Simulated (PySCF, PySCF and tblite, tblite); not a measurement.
# C7H14O2: conformers and averaged spectra, part 2 of 3

PySCF and tblite. Atoms count from 0. Earlier steps stand in the parts before.

### 6 Shieldings, conformer 2: mPW1PW91/pcSseg-1

The job: settings as JSON, then the geometry in Å.

```
{"job": {"xc": "mPW1PW91", "basis": "pcSseg-1", "kind": "nmr", "pop": false}, "charge": 0, "multiplicity": 1}
C     -2.287684     0.958587    -0.231461
C     -1.359604    -0.252819    -0.142986
C     -1.445935    -0.868140     1.252922
C      0.068913     0.124824    -0.566974
C      0.845752     0.978341     0.443332
O      2.130188     1.286602    -0.070327
C      2.848404     0.128056    -0.357773
O      2.230100    -0.686416    -1.305415
C      0.947645    -1.097077    -0.868434
H     -3.311562     0.662394    -0.015513
H     -2.260979     1.393951    -1.227300
H     -1.996445     1.721029     0.486592
H     -1.710854    -1.001017    -0.864234
H     -1.198581    -0.134590     2.015990
H     -0.778482    -1.719771     1.353172
H     -2.460755    -1.214006     1.436629
H      0.009115     0.705186    -1.494948
H      0.958959     0.437955     1.395192
H      0.361966     1.938605     0.623998
H      3.014091    -0.449825     0.578462
H      3.805026     0.440693    -0.781222
H      1.053319    -1.725236     0.029876
H      0.532648    -1.698043    -1.679498
```

The log of the run:

```text
coarse grid: 18456 points
cycle   1  E = -425.2580977008  dE =  1.185e+00  |g| = 7.857e-01  |ddm| = 4.096e+00
cycle   2  E = -425.1764365372  dE =  8.166e-02  |g| = 1.050e+00  |ddm| = 1.412e+00
cycle   3  E = -425.3753430227  dE = -1.989e-01  |g| = 9.292e-02  |ddm| = 8.693e-01
cycle   4  E = -425.3767075376  dE = -1.365e-03  |g| = 3.980e-02  |ddm| = 9.717e-02
cycle   5  E = -425.3770840299  dE = -3.765e-04  |g| = 7.373e-03  |ddm| = 4.410e-02
cycle   6  E = -425.3770954329  dE = -1.140e-05  |g| = 2.061e-03  |ddm| = 8.434e-03
cycle   7  E = -425.3770963865  dE = -9.536e-07  |g| = 3.396e-04  |ddm| = 1.759e-03
final grid: 176080 points
cycle   8  E = -425.4585529824  dE = -8.518e-05  |g| = 1.109e-02  |ddm| = 4.516e-02
cycle   9  E = -425.4585327013  dE =  2.028e-05  |g| = 1.536e-02  |ddm| = 1.821e-02
cycle  10  E = -425.4585774037  dE = -4.470e-05  |g| = 1.214e-03  |ddm| = 1.119e-02
cycle  11  E = -425.4585777119  dE = -3.083e-07  |g| = 2.612e-04  |ddm| = 1.343e-03
cycle  12  E = -425.4585777262  dE = -1.427e-08  |g| = 6.054e-05  |ddm| = 2.657e-04
cycle  13  E = -425.4585777270  dE = -8.231e-10  |g| = 1.215e-05  |ddm| = 8.742e-05
converged SCF energy = -425.4585777270

GIAO shielding tensors (ppm)
atom      isotropic    diamagn.    paramagn.     s11        s22        s33       span
  0 C      162.216     247.285     -85.069    139.215    159.808    187.627     48.412
  1 C      154.699     246.933     -92.234    148.009    152.606    163.483     15.474
  2 C      167.506     248.914     -81.407    157.763    159.962    184.794     27.030
  3 C      142.224     253.119    -110.895    123.900    133.286    169.486     45.586
  4 C      115.363     248.162    -132.798     91.069    100.802    154.220     63.151
  5 O      263.104     396.562    -133.458    184.355    283.875    321.082    136.727
  6 C       88.249     242.386    -154.136     66.140     89.885    108.723     42.584
  7 O      257.134     396.110    -138.976    183.203    279.736    308.463    125.260
  8 C      111.367     247.486    -136.118     89.929     95.790    148.384     58.455
  9 H       30.709      29.515       1.193     26.231     28.247     37.649     11.418
 10 H       30.671      30.647       0.025     26.177     28.415     37.421     11.243
 11 H       30.774      31.188      -0.414     26.725     30.125     35.471      8.747
 12 H       30.490      33.580      -3.090     27.043     28.858     35.570      8.527
 13 H       31.272      31.875      -0.603     27.304     30.400     36.111      8.807
 14 H       30.779      31.889      -1.111     25.404     30.293     36.639     11.236
 15 H       30.921      30.173       0.748     26.449     28.338     37.977     11.528
 16 H       29.969      35.190      -5.221     26.048     30.540     33.321      7.273
 17 H       28.307      32.840      -4.533     22.960     29.945     32.016      9.056
 18 H       27.532      31.906      -4.374     22.158     29.367     31.070      8.911
 19 H       27.036      29.010      -1.974     22.235     26.677     32.197      9.962
 20 H       26.565      26.673      -0.108     22.130     25.485     32.080      9.950
 21 H       28.173      32.291      -4.118     23.048     30.064     31.408      8.360
 22 H       27.762      31.224      -3.462     23.149     28.542     31.595      8.447
```

It took 30 s on 1 thread of Intel Xeon 6975P-C, shared host; peak memory 1 GiB.

This run: HOMO -7.51 eV, LUMO 1.32 eV; dipole 2.23 D.

### 7 Single-point energy, conformer 2: B3LYP/def2-SVP

Changed since step 6:

```diff
@@ -1,2 +1,2 @@
-{"job": {"xc": "mPW1PW91", "basis": "pcSseg-1", "kind": "nmr", "pop": false}, "charge": 0, "multiplicity": 1}
+{"job": {"xc": "B3LYP", "basis": "def2-SVP", "kind": "sp"}, "charge": 0, "multiplicity": 1}
 C     -2.287684     0.958587    -0.231461
```

The log of the run:

```text
coarse grid: 18456 points
cycle   1  E = -425.0568256352  dE =  1.068e+00  |g| = 8.282e-01  |ddm| = 4.829e+00
cycle   2  E = -424.9282170835  dE =  1.286e-01  |g| = 1.176e+00  |ddm| = 2.074e+00
cycle   3  E = -425.1943972731  dE = -2.662e-01  |g| = 1.031e-01  |ddm| = 1.295e+00
cycle   4  E = -425.1961701284  dE = -1.773e-03  |g| = 4.638e-02  |ddm| = 1.465e-01
cycle   5  E = -425.1967018764  dE = -5.317e-04  |g| = 8.207e-03  |ddm| = 6.403e-02
cycle   6  E = -425.1967164561  dE = -1.458e-05  |g| = 2.415e-03  |ddm| = 1.214e-02
cycle   7  E = -425.1967178265  dE = -1.370e-06  |g| = 3.672e-04  |ddm| = 2.595e-03
final grid: 176080 points
cycle   8  E = -425.2908061977  dE = -8.043e-05  |g| = 7.895e-03  |ddm| = 5.895e-02
cycle   9  E = -425.2907955537  dE =  1.064e-05  |g| = 1.065e-02  |ddm| = 1.786e-02
cycle  10  E = -425.2908211436  dE = -2.559e-05  |g| = 1.127e-03  |ddm| = 1.082e-02
cycle  11  E = -425.2908214046  dE = -2.610e-07  |g| = 2.398e-04  |ddm| = 1.585e-03
cycle  12  E = -425.2908214160  dE = -1.135e-08  |g| = 5.260e-05  |ddm| = 3.005e-04
cycle  13  E = -425.2908214166  dE = -6.359e-10  |g| = 1.456e-05  |ddm| = 9.731e-05
converged SCF energy = -425.2908214166
```

It took 12 s on 1 thread of Intel Xeon 6975P-C, shared host; peak memory 0.78 GiB.

In short: HOMO -7.10 eV, LUMO 1.26 eV; dipole 2.09 D.

### 8 Shieldings, conformer 3: mPW1PW91/pcSseg-1

The job: settings as JSON, then the geometry in Å.

```
{"job": {"xc": "mPW1PW91", "basis": "pcSseg-1", "kind": "nmr", "pop": false}, "charge": 0, "multiplicity": 1}
C     -1.938044    -1.376631     0.085595
C     -0.941524    -0.290508     0.491329
C     -1.708294     0.907239     1.050295
C     -0.045737     0.080622    -0.707215
C      0.743862     1.383442    -0.509782
O      1.676573     1.257335     0.546238
C      2.568087     0.215847     0.297303
O      1.945690    -1.021361     0.140586
C      1.022565    -1.002138    -0.931843
H     -2.528265    -1.681646     0.946358
H     -1.436704    -2.257587    -0.305755
H     -2.616632    -0.999596    -0.677602
H     -0.290955    -0.682299     1.279656
H     -1.037621     1.613722     1.530636
H     -2.423549     0.566024     1.795452
H     -2.257350     1.416103     0.259754
H     -0.659500     0.179924    -1.607848
H      0.104482     2.227110    -0.255621
H      1.281224     1.617958    -1.444624
H      3.222542     0.137016     1.167871
H      3.166224     0.448421    -0.611728
H      0.596037    -2.004125    -0.971547
H      1.557351    -0.804436    -1.875364
```

The log of the run:

```text
coarse grid: 18456 points
cycle   1  E = -425.2567203871  dE =  1.195e+00  |g| = 7.918e-01  |ddm| = 4.099e+00
cycle   2  E = -425.1612803451  dE =  9.544e-02  |g| = 1.083e+00  |ddm| = 1.479e+00
cycle   3  E = -425.3768753069  dE = -2.156e-01  |g| = 9.090e-02  |ddm| = 9.413e-01
cycle   4  E = -425.3781877375  dE = -1.312e-03  |g| = 3.725e-02  |ddm| = 9.090e-02
cycle   5  E = -425.3785090240  dE = -3.213e-04  |g| = 7.451e-03  |ddm| = 3.930e-02
cycle   6  E = -425.3785204255  dE = -1.140e-05  |g| = 2.093e-03  |ddm| = 8.650e-03
cycle   7  E = -425.3785214259  dE = -1.000e-06  |g| = 2.895e-04  |ddm| = 1.913e-03
final grid: 176080 points
cycle   8  E = -425.4595786468  dE = -7.677e-05  |g| = 1.076e-02  |ddm| = 4.332e-02
cycle   9  E = -425.4595607362  dE =  1.791e-05  |g| = 1.474e-02  |ddm| = 1.716e-02
cycle  10  E = -425.4596016374  dE = -4.090e-05  |g| = 1.112e-03  |ddm| = 1.027e-02
cycle  11  E = -425.4596018939  dE = -2.565e-07  |g| = 2.578e-04  |ddm| = 1.248e-03
cycle  12  E = -425.4596019082  dE = -1.431e-08  |g| = 5.189e-05  |ddm| = 2.814e-04
cycle  13  E = -425.4596019087  dE = -5.108e-10  |g| = 2.129e-05  |ddm| = 6.732e-05
converged SCF energy = -425.4596019087

GIAO shielding tensors (ppm)
atom      isotropic    diamagn.    paramagn.     s11        s22        s33       span
  0 C      162.391     248.004     -85.614    146.362    154.655    186.154     39.792
  1 C      158.419     246.323     -87.904    147.385    161.664    166.210     18.825
  2 C      163.861     248.264     -84.403    152.757    156.203    182.623     29.866
  3 C      140.263     251.871    -111.608    118.438    140.315    162.038     43.600
  4 C      114.214     246.227    -132.012     89.373    105.095    148.174     58.801
  5 O      267.965     398.425    -130.460    187.797    290.294    325.804    138.007
  6 C       88.051     239.664    -151.613     65.539     89.510    109.103     43.564
  7 O      267.073     398.151    -131.078    189.424    286.573    325.222    135.799
  8 C      114.221     246.629    -132.408     90.526    105.753    146.383     55.857
  9 H       30.672      30.173       0.499     26.259     28.013     37.745     11.486
 10 H       30.384      31.461      -1.078     24.804     29.706     36.641     11.837
 11 H       31.282      31.167       0.115     27.889     28.872     37.084      9.195
 12 H       29.324      33.447      -4.123     25.903     28.674     33.395      7.492
 13 H       30.150      31.386      -1.236     24.803     29.437     36.211     11.408
 14 H       30.726      30.348       0.378     26.173     28.567     37.439     11.265
 15 H       31.231      31.579      -0.348     27.851     28.828     37.015      9.164
 16 H       31.477      35.405      -3.928     27.213     30.890     36.328      9.115
 17 H       27.467      31.626      -4.160     24.036     27.606     30.758      6.722
 18 H       28.107      31.483      -3.376     23.832     27.429     33.061      9.229
 19 H       26.542      27.514      -0.972     22.136     25.387     32.103      9.967
 20 H       26.877      28.033      -1.156     21.439     26.768     32.425     10.986
 21 H       27.537      31.532      -3.996     23.140     27.814     31.656      8.516
 22 H       28.047      31.491      -3.444     23.821     27.325     32.996      9.174
```

Wall time 31 s (1 thread of Intel Xeon 6975P-C, shared host); peak memory 1 GiB.

In short: HOMO -7.58 eV, LUMO 1.41 eV; dipole 1.78 D.

### 9 Single-point energy, conformer 3: B3LYP/def2-SVP

Changed since step 8:

```diff
@@ -1,2 +1,2 @@
-{"job": {"xc": "mPW1PW91", "basis": "pcSseg-1", "kind": "nmr", "pop": false}, "charge": 0, "multiplicity": 1}
+{"job": {"xc": "B3LYP", "basis": "def2-SVP", "kind": "sp"}, "charge": 0, "multiplicity": 1}
 C     -1.938044    -1.376631     0.085595
```

The log of the run:

```text
coarse grid: 18456 points
cycle   1  E = -425.0557297333  dE =  1.077e+00  |g| = 8.319e-01  |ddm| = 4.859e+00
cycle   2  E = -424.9090899254  dE =  1.466e-01  |g| = 1.210e+00  |ddm| = 2.093e+00
cycle   3  E = -425.1955925190  dE = -2.865e-01  |g| = 1.007e-01  |ddm| = 1.344e+00
cycle   4  E = -425.1972904420  dE = -1.698e-03  |g| = 4.381e-02  |ddm| = 1.399e-01
cycle   5  E = -425.1977556101  dE = -4.652e-04  |g| = 8.512e-03  |ddm| = 5.862e-02
cycle   6  E = -425.1977710224  dE = -1.541e-05  |g| = 2.464e-03  |ddm| = 1.299e-02
cycle   7  E = -425.1977724586  dE = -1.436e-06  |g| = 3.014e-04  |ddm| = 2.699e-03
final grid: 176080 points
cycle   8  E = -425.2914461552  dE = -7.476e-05  |g| = 7.523e-03  |ddm| = 5.361e-02
cycle   9  E = -425.2914372312  dE =  8.924e-06  |g| = 9.954e-03  |ddm| = 1.720e-02
cycle  10  E = -425.2914598838  dE = -2.265e-05  |g| = 9.566e-04  |ddm| = 1.002e-02
cycle  11  E = -425.2914600632  dE = -1.794e-07  |g| = 2.518e-04  |ddm| = 1.305e-03
cycle  12  E = -425.2914600758  dE = -1.265e-08  |g| = 4.915e-05  |ddm| = 3.211e-04
cycle  13  E = -425.2914600763  dE = -4.287e-10  |g| = 2.393e-05  |ddm| = 7.900e-05
converged SCF energy = -425.2914600763
```

Run time: 12 s. Hardware: 1 thread of Intel Xeon 6975P-C, shared host; peak memory 0.78 GiB.

In short: HOMO -7.18 eV, LUMO 1.37 eV; dipole 1.64 D.

### 10 Shieldings, conformer 4: mPW1PW91/pcSseg-1

The job: settings as JSON, then the geometry in Å.

```
{"job": {"xc": "mPW1PW91", "basis": "pcSseg-1", "kind": "nmr", "pop": false}, "charge": 0, "multiplicity": 1}
C     -2.380197     0.654346     0.058189
C     -1.247346    -0.286220    -0.354020
C     -0.988491    -1.313374     0.744134
C      0.009590     0.509862    -0.757803
C      0.707819     1.242492     0.398910
O      1.473586     0.375339     1.212509
C      2.401855    -0.337505     0.459698
O      1.814729    -1.141375    -0.515167
C      1.073737    -0.367991    -1.438261
H     -2.558181     1.408721    -0.705594
H     -2.150022     1.157010     0.994203
H     -3.297549     0.087903     0.199500
H     -1.572212    -0.822177    -1.255385
H     -0.213994    -2.012026     0.441232
H     -1.900055    -1.871886     0.948007
H     -0.668890    -0.823654     1.659868
H     -0.305101     1.266343    -1.486061
H     -0.008527     1.721737     1.065889
H      1.370860     2.016376    -0.023318
H      2.929998    -1.001551     1.146998
H      3.117851     0.367139    -0.018761
H      0.618217    -1.081723    -2.126964
H      1.767570     0.279198    -2.000525
```

The log of the run:

```text
coarse grid: 18456 points
cycle   1  E = -425.2551740524  dE =  1.194e+00  |g| = 7.937e-01  |ddm| = 4.087e+00
cycle   2  E = -425.1575144642  dE =  9.766e-02  |g| = 1.089e+00  |ddm| = 1.494e+00
cycle   3  E = -425.3759059784  dE = -2.184e-01  |g| = 9.196e-02  |ddm| = 9.593e-01
cycle   4  E = -425.3772775692  dE = -1.372e-03  |g| = 3.602e-02  |ddm| = 9.073e-02
cycle   5  E = -425.3775733237  dE = -2.958e-04  |g| = 8.317e-03  |ddm| = 3.740e-02
cycle   6  E = -425.3775875351  dE = -1.421e-05  |g| = 2.108e-03  |ddm| = 9.385e-03
cycle   7  E = -425.3775885415  dE = -1.006e-06  |g| = 3.483e-04  |ddm| = 1.955e-03
final grid: 176080 points
cycle   8  E = -425.4586827945  dE = -6.980e-05  |g| = 1.063e-02  |ddm| = 3.912e-02
cycle   9  E = -425.4586647631  dE =  1.803e-05  |g| = 1.460e-02  |ddm| = 1.702e-02
cycle  10  E = -425.4587054179  dE = -4.065e-05  |g| = 1.054e-03  |ddm| = 1.005e-02
cycle  11  E = -425.4587056436  dE = -2.257e-07  |g| = 2.628e-04  |ddm| = 1.143e-03
cycle  12  E = -425.4587056581  dE = -1.449e-08  |g| = 5.620e-05  |ddm| = 2.903e-04
cycle  13  E = -425.4587056587  dE = -5.850e-10  |g| = 2.104e-05  |ddm| = 7.037e-05
converged SCF energy = -425.4587056587

GIAO shielding tensors (ppm)
atom      isotropic    diamagn.    paramagn.     s11        s22        s33       span
  0 C      161.782     247.444     -85.662    140.131    157.661    187.554     47.423
  1 C      148.234     246.309     -98.075    135.391    149.636    159.676     24.285
  2 C      163.080     248.537     -85.457    153.153    159.215    176.871     23.718
  3 C      143.240     252.378    -109.138    124.888    142.723    162.110     37.222
  4 C      118.583     245.169    -126.586     90.350    104.912    160.487     70.137
  5 O      264.889     398.153    -133.264    179.902    281.889    332.877    152.975
  6 C       89.216     240.217    -151.001     67.069     91.289    109.291     42.222
  7 O      264.851     397.642    -132.792    180.189    283.659    330.703    150.514
  8 C      110.403     244.630    -134.227     90.044    102.147    139.018     48.974
  9 H       30.977      30.525       0.452     26.536     28.422     37.974     11.438
 10 H       30.636      31.051      -0.415     26.691     29.936     35.281      8.590
 11 H       30.577      29.511       1.066     26.289     28.058     37.385     11.096
 12 H       29.986      33.448      -3.462     26.268     28.437     35.252      8.983
 13 H       29.608      31.762      -2.154     23.963     30.114     34.748     10.784
 14 H       30.864      30.682       0.182     26.315     28.454     37.824     11.510
 15 H       30.410      31.978      -1.569     26.315     30.512     34.401      8.086
 16 H       31.065      35.060      -3.995     26.073     30.457     36.667     10.594
 17 H       27.438      31.422      -3.984     23.471     27.867     30.976      7.505
 18 H       27.958      31.022      -3.065     22.958     27.543     33.372     10.414
 19 H       26.566      27.647      -1.080     22.326     25.353     32.020      9.694
 20 H       26.901      28.106      -1.205     21.573     26.741     32.389     10.816
 21 H       27.672      30.757      -3.084     24.027     27.041     31.948      7.921
 22 H       27.669      30.600      -2.931     22.727     27.467     32.814     10.088
```

Wall time 31 s (1 thread of Intel Xeon 6975P-C, shared host); peak memory 1 GiB.

Key values: HOMO -7.53 eV, LUMO 1.27 eV; dipole 1.94 D.

### 11 Single-point energy, conformer 4: B3LYP/def2-SVP

Changed since step 10:

```diff
@@ -1,2 +1,2 @@
-{"job": {"xc": "mPW1PW91", "basis": "pcSseg-1", "kind": "nmr", "pop": false}, "charge": 0, "multiplicity": 1}
+{"job": {"xc": "B3LYP", "basis": "def2-SVP", "kind": "sp"}, "charge": 0, "multiplicity": 1}
 C     -2.380197     0.654346     0.058189
```

The log of the run:

```text
coarse grid: 18456 points
cycle   1  E = -425.0550877156  dE =  1.076e+00  |g| = 8.312e-01  |ddm| = 4.819e+00
cycle   2  E = -424.9063846782  dE =  1.487e-01  |g| = 1.214e+00  |ddm| = 2.105e+00
cycle   3  E = -425.1948978349  dE = -2.885e-01  |g| = 1.024e-01  |ddm| = 1.363e+00
cycle   4  E = -425.1966994508  dE = -1.802e-03  |g| = 4.240e-02  |ddm| = 1.403e-01
cycle   5  E = -425.1971282817  dE = -4.288e-04  |g| = 9.705e-03  |ddm| = 5.544e-02
cycle   6  E = -425.1971484949  dE = -2.021e-05  |g| = 2.468e-03  |ddm| = 1.453e-02
cycle   7  E = -425.1971499242  dE = -1.429e-06  |g| = 4.130e-04  |ddm| = 2.799e-03
final grid: 176080 points
cycle   8  E = -425.2909825025  dE = -6.896e-05  |g| = 7.493e-03  |ddm| = 5.120e-02
cycle   9  E = -425.2909732121  dE =  9.290e-06  |g| = 9.974e-03  |ddm| = 1.718e-02
cycle  10  E = -425.2909962819  dE = -2.307e-05  |g| = 9.112e-04  |ddm| = 9.937e-03
cycle  11  E = -425.2909964396  dE = -1.578e-07  |g| = 2.656e-04  |ddm| = 1.179e-03
cycle  12  E = -425.2909964535  dE = -1.387e-08  |g| = 5.442e-05  |ddm| = 3.411e-04
cycle  13  E = -425.2909964540  dE = -5.325e-10  |g| = 2.341e-05  |ddm| = 8.816e-05
converged SCF energy = -425.2909964540
```

Wall time 11 s (1 thread of Intel Xeon 6975P-C, shared host); peak memory 0.78 GiB.

In short: HOMO -7.15 eV, LUMO 1.23 eV; dipole 1.82 D.

[end of part 2 of 3]
